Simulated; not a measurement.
# CH3BeBr+ (doublet): two Jahn-Teller modes, part 2 of 2

A grid of calculations on CH3BeBr, charge +1, spin multiplicity 2, to see where the energy is lowest and how it rises around there.

UKS CAM-B3LYP-D4/def2-SVP. Earlier steps stand in the parts before.

### 7 Grid point (0.105 amu½·Å, 0.527 amu½·Å)

input.yaml

```yaml
crystal:
  periodic: [false, false, false]
  atoms:
    - { symbol: Be, position_ang: [-0.043677, 0.063243, -0.987642] }
    - { symbol: C, position_ang: [0.039237, -0.058292, 0.674158] }
    - { symbol: H, position_ang: [-0.489195, 0.978207, 0.771758] }
    - { symbol: H, position_ang: [0.991435, 0.026244, 1.272414] }
    - { symbol: H, position_ang: [-0.639977, -0.765568, 1.219712] }
    - { symbol: Br, position_ang: [-0.014363, 0.00496, -2.948389] }
magnetization:
  spin_polarized: true
  initial_magnetization: 1
total_charge: 1
basis:
  gaussian: { orbitals: def2-SVP }
hamiltonian:
  xc: { name: CAM-B3LYP }
  dispersion: d4
output:
  forces: true
```

Launch:

```console
$ dft run input.yaml --threads 1 --pin off --max-ram 2560MiB --backend cpu --events-out ev --progress --plain --runs-dir out
```

Log:

```text
Warning: RAYON_NUM_THREADS=1 ignored (pool sized by the plan → 1); use --threads N
Engine: dft, aarch64-unknown-linux-gnu
Functional definition: CAM-B3LYP
  parameter alpha = 0.19
  parameter beta = 0.46
  parameter omega = 0.33/bohr
  parameter ac = 0.81
  exchange = (1 - alpha - beta)*b88_x + beta*b88_x_sr(omega) + alpha*exact_x + beta*exact_x_lr(omega)
  correlation = (1 - ac)*vwn5_c + ac*lyp_c
738 factors; integrals over basis functions are off by at most 1.1e-3 eV
219 factors; integrals over basis functions are off by at most 1.2e-5 eV
mean field evaluation 1: about -71508.8809 eV, gradient 3.9e1 eV
mean field evaluation 2: about -71502.0601 eV, gradient 4.7e1 eV
mean field evaluation 4: about -71516.7468 eV, gradient 2.9e0 eV
mean field evaluation 8: about -71516.9022 eV, gradient 4.9e-1 eV
mean field evaluation 16: about -71517.0083 eV, gradient 1.1e-2 eV
mean field evaluation 32: about -71517.0084 eV, gradient 4.1e-5 eV
mean field -71517.00836770 eV, -2628.2015815437 hartree, gradient 8.8e-6 eV, S^2 0.761933; 4 other end points of the search recorded, 0 dependent functions left out
the calculation of the forces begins
reference -71517.00847804 eV, -2628.2015855986 hartree; 24, 23 occupied and 46, 47 virtual orbitals, 738 factors
Total energy: -71517.06385325 eV, -2628.2036206001 hartree
Atom 0 at    -0.043677     0.063243    -0.987642 Å, force    -0.229624     0.462814    -0.173383 eV/Å
Atom 1 at     0.039237    -0.058292     0.674158 Å, force    -0.213212     0.387619     2.799503 eV/Å
Atom 2 at    -0.489195     0.978207     0.771758 Å, force     0.391120    -0.529992    -0.873032 eV/Å
Atom 3 at     0.991435     0.026244     1.272414 Å, force    -0.455503    -0.213394    -0.888688 eV/Å
Atom 4 at    -0.639977    -0.765568     1.219712 Å, force     0.438991     0.018263    -0.741277 eV/Å
Atom 5 at    -0.014363     0.004960    -2.948389 Å, force     0.068228    -0.125309    -0.123123 eV/Å
Dipole moment:    -0.104568     0.182388     1.263607 e Å
```

Wall time 15 s (1 thread of Arm Neoverse N1, shared host); peak memory 0.19 GiB.

On the map this point reads −1033 cm⁻¹.

### 8 Grid point (0.000 amu½·Å, 0.527 amu½·Å)

input.yaml

```yaml
crystal:
  periodic: [false, false, false]
  atoms:
    - { symbol: Be, position_ang: [-0.030795, 0.068155, -0.987694] }
    - { symbol: C, position_ang: [0.026881, -0.063003, 0.674214] }
    - { symbol: H, position_ang: [-0.467304, 0.987409, 0.77738] }
    - { symbol: H, position_ang: [1.004869, 0.0355, 1.214633] }
    - { symbol: H, position_ang: [-0.621688, -0.763582, 1.271599] }
    - { symbol: Br, position_ang: [-0.014635, 0.004856, -2.948388] }
magnetization:
  spin_polarized: true
  initial_magnetization: 1
total_charge: 1
basis:
  gaussian: { orbitals: def2-SVP }
hamiltonian:
  xc: { name: CAM-B3LYP }
  dispersion: d4
output:
  forces: true
```

Launch:

```console
$ dft run input.yaml --threads 1 --pin off --max-ram 2560MiB --backend cpu --events-out ev --progress --plain --runs-dir out
```

Log:

```text
Warning: RAYON_NUM_THREADS=1 ignored (pool sized by the plan → 1); use --threads N
[... 8 set-up lines as earlier in the session ...]
738 factors; integrals over basis functions are off by at most 1.2e-3 eV
219 factors; integrals over basis functions are off by at most 1.4e-5 eV
mean field evaluation 1: about -71508.8852 eV, gradient 3.9e1 eV
mean field evaluation 2: about -71502.0590 eV, gradient 4.7e1 eV
mean field evaluation 4: about -71516.7477 eV, gradient 2.9e0 eV
mean field evaluation 8: about -71516.9043 eV, gradient 4.9e-1 eV
mean field evaluation 16: about -71517.0103 eV, gradient 3.0e-3 eV
mean field evaluation 32: about -71517.0103 eV, gradient 3.5e-5 eV
mean field -71517.01028891 eV, -2628.2016521468 hartree, gradient 8.1e-7 eV, S^2 0.761902; 4 other end points of the search recorded, 0 dependent functions left out
the calculation of the forces begins
reference -71517.01039927 eV, -2628.2016562024 hartree; 24, 23 occupied and 46, 47 virtual orbitals, 738 factors
Total energy: -71517.06576659 eV, -2628.2036909139 hartree
Atom 0 at    -0.030795     0.068155    -0.987694 Å, force    -0.227465     0.471411    -0.158464 eV/Å
Atom 1 at     0.026881    -0.063003     0.674214 Å, force    -0.145330     0.383852     2.766272 eV/Å
Atom 2 at    -0.467304     0.987409     0.777380 Å, force     0.173348    -0.593195    -0.874496 eV/Å
Atom 3 at     1.004869     0.035500     1.214633 Å, force    -0.284421    -0.322885    -0.733188 eV/Å
Atom 4 at    -0.621688    -0.763582     1.271599 Å, force     0.425983     0.194260    -0.858601 eV/Å
Atom 5 at    -0.014635     0.004856    -2.948388 Å, force     0.057883    -0.133444    -0.141524 eV/Å
Dipole moment:    -0.073545     0.195758     1.253619 e Å
```

Run time: 20 s. Hardware: 1 thread of Arm Neoverse N1, shared host; peak memory 0.19 GiB.

That is −1049 cm⁻¹ from the zero.

### 9 All points together

70 points were computed, and 51 have no value (skipped by design, atoms too close, or no result). Energies in cm⁻¹, from the ion of charge +1 at the geometry of the relaxed parent of charge +0:

```
normal mode 5 (683 cm⁻¹, of the parent) (amu½·Å) ↓, normal mode 4 (683 cm⁻¹, of the parent) (amu½·Å) →  −0.527  −0.422  −0.316  −0.211  −0.105  0.000  0.105  0.211  0.316  0.422  0.527
                                                                                                 0.527    1349     498    −149    −612    −908  −1049  −1033   −851   −481      –    943
                                                                                                 0.422     782       –       –       –    −938      –      –      –   −609      –      –
                                                                                                 0.316     307    −170    −490       –    −827   −895   −897      –   −620   −269    286
                                                                                                 0.211       –       –    −564       –       –      –   −673      –      –      –      –
                                                                                                 0.105    −470    −650    −660       –    −412      –   −427      –   −607   −525   −250
                                                                                                 0.000       –       –    −793       –    −328      –      –      –   −715      –   −526
                                                                                                −0.105    −950   −1017    −918    −710    −454   −302   −468   −705   −873   −911   −761
                                                                                                −0.211   −1005       –       –       –       –      –   −638      –  −1002      –      –
                                                                                                −0.316    −888       –    −918    −774    −631   −597   −710   −888  −1029      –   −905
                                                                                                −0.422    −555       –       –       –       –      –      –      –      –      –      –
                                                                                                −0.527      37       –    −203    −171    −140   −179   −298   −440   −530   −497   −279
```

### 10 Summary of results

The summary covers parts 1 to 2.

```
                                            quantity                                                      value
                                        lowest point                   (0.000 amu½·Å, 0.527 amu½·Å), −1049 cm⁻¹
highest computed point (blank points may lie higher)  (−0.527 amu½·Å, 0.527 amu½·Å), 2398 cm⁻¹ above the lowest
                             time for the whole task                            26 min on 1 thread, shared host
```

In words: The lowest computed point is at (0.000 amu½·Å, 0.527 amu½·Å), −1049 cm⁻¹ from the ion of charge +1 at the geometry of the relaxed parent of charge +0. It lies at the edge of the scanned range, so the true minimum may lie outside. The highest computed point, (−0.527 amu½·Å, 0.527 amu½·Å), lies 2398 cm⁻¹ above the lowest. Near the degeneracy a single determinant is a rough description.
